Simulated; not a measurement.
A first try at energies of removing a hydrogen of FH3SeSn, SMILES [F][SnH2][SeH], using the Python package of the program (0.2.0).

The cells in order, each with its output:

```python
import dft
```

```python
BASIS = "def2-SVP"
XC = "pbe0"
DISPERSION = "d3bj"
SMEARING = "fermi_dirac"
SMEARING_WIDTH = 0.1
```

```python
def total_energy(molecule, charge=0, unpaired=0):
    calc = (
        molecule.calculation()
        .basis(gaussian=BASIS)
        .functional(XC, dispersion=DISPERSION)
        .occupations(SMEARING, width=SMEARING_WIDTH)
    )
    if charge:
        calc = calc.charge(charge)
    if unpaired:
        calc = calc.spin("collinear", total=unpaired)
    report = calc.run(threads=1).report
    if report["published_state_doubts"]:
        print("  doubts:", report["published_state_doubts"])
    return report["free_energy_ev"]
```

```python
GEOMETRY = """
F    -1.96570   -0.00240   -0.49280
Sn   -0.11470   -0.35120   -0.50430
Se    0.80600    0.06480    1.81460
H     0.21620   -2.01140   -0.95380
H     0.70110    0.68620   -1.67160
H     0.39920    1.54990    1.76170
"""
```

```python
def without(molecule, index):
    rest = dft.Crystal.molecule()
    for i, site in enumerate(molecule.cartesian_sites):
        if i != index:
            rest = rest.atom(site.symbol, site.position_ang)
    return rest

fh3sesn = dft.Crystal.molecule()
for line in GEOMETRY.strip().splitlines():
    symbol, *xyz = line.split()
    fh3sesn = fh3sesn.atom(symbol, [float(v) for v in xyz])
```

```python
whole = total_energy(fh3sesn, 0)
hydrogen = total_energy(dft.Crystal.molecule().atom("H", (0, 0, 0)), 0, 1)
print(f"E(molecule) = {whole:.5f} eV, E(H) = {hydrogen:.5f} eV")
for index in [4, 5]:
    radical = total_energy(without(fh3sesn, index), 0, 1)
    print(f"H{index}: homolysis {23.060548 * (radical + hydrogen - whole):.1f} kcal/mol")
```

    Traceback (most recent call last):
      File "<cell 6>", line 1, in <module>
        whole = total_energy(fh3sesn, 0)
      File "<cell 3>", line 12, in total_energy
        report = calc.run(threads=1).report
                 ~~~~~~~~^^^^^^^^^^^
      ...
    dft.RefusalError: invalid value for `basis.gaussian`: such a run doesn't read scf.occupations; remove what it names

What is wrong, and how is it mended?

The fault: in this program a Gaussian-basis run takes no smearing. Mended:

```diff
--- before
+++ after
@@
 DISPERSION = "d3bj"
-SMEARING = "fermi_dirac"
-SMEARING_WIDTH = 0.1
 
@@
         .functional(XC, dispersion=DISPERSION)
-        .occupations(SMEARING, width=SMEARING_WIDTH)
     )
```

The cells in order, each with its output:

(earlier cells as before)

```python
BASIS = "def2-SVP"
XC = "pbe0"
DISPERSION = "d3bj"
```

```python
def total_energy(molecule, charge=0, unpaired=0):
    calc = (
        molecule.calculation()
        .basis(gaussian=BASIS)
        .functional(XC, dispersion=DISPERSION)
    )
    if charge:
        calc = calc.charge(charge)
    if unpaired:
        calc = calc.spin("collinear", total=unpaired)
    report = calc.run(threads=1).report
    if report["published_state_doubts"]:
        print("  doubts:", report["published_state_doubts"])
    return report["free_energy_ev"]
```

```python
GEOMETRY = """
F    -1.96570   -0.00240   -0.49280
Sn   -0.11470   -0.35120   -0.50430
Se    0.80600    0.06480    1.81460
H     0.21620   -2.01140   -0.95380
H     0.70110    0.68620   -1.67160
H     0.39920    1.54990    1.76170
"""
```

```python
def without(molecule, index):
    rest = dft.Crystal.molecule()
    for i, site in enumerate(molecule.cartesian_sites):
        if i != index:
            rest = rest.atom(site.symbol, site.position_ang)
    return rest

fh3sesn = dft.Crystal.molecule()
for line in GEOMETRY.strip().splitlines():
    symbol, *xyz = line.split()
    fh3sesn = fh3sesn.atom(symbol, [float(v) for v in xyz])
```

```python
whole = total_energy(fh3sesn, 0)
hydrogen = total_energy(dft.Crystal.molecule().atom("H", (0, 0, 0)), 0, 1)
print(f"E(molecule) = {whole:.5f} eV, E(H) = {hydrogen:.5f} eV")
for index in [4, 5]:
    radical = total_energy(without(fh3sesn, index), 0, 1)
    print(f"H{index}: homolysis {23.060548 * (radical + hydrogen - whole):.1f} kcal/mol")
```

    E(molecule) = -73927.29222 eV, E(H) = -13.61361 eV
    H4: homolysis 70.9 kcal/mol
    H5: homolysis 80.8 kcal/mol

Reading the output:
- Total energies depend on the basis set; only differences at equal settings carry meaning.
- The geometry is a force-field or estimated start, not a minimum of this method, and the basis set is short of its limit. All parts are taken at fixed geometry, without zero-point energy.
- def2 sets replace the cores of elements past krypton by effective core potentials.
- The spin-orbit lowering of heavy atoms is left out.
- Run time: 20 s on 1 thread of Arm Neoverse V1, with other jobs on the host, peak memory 0.32 GiB.
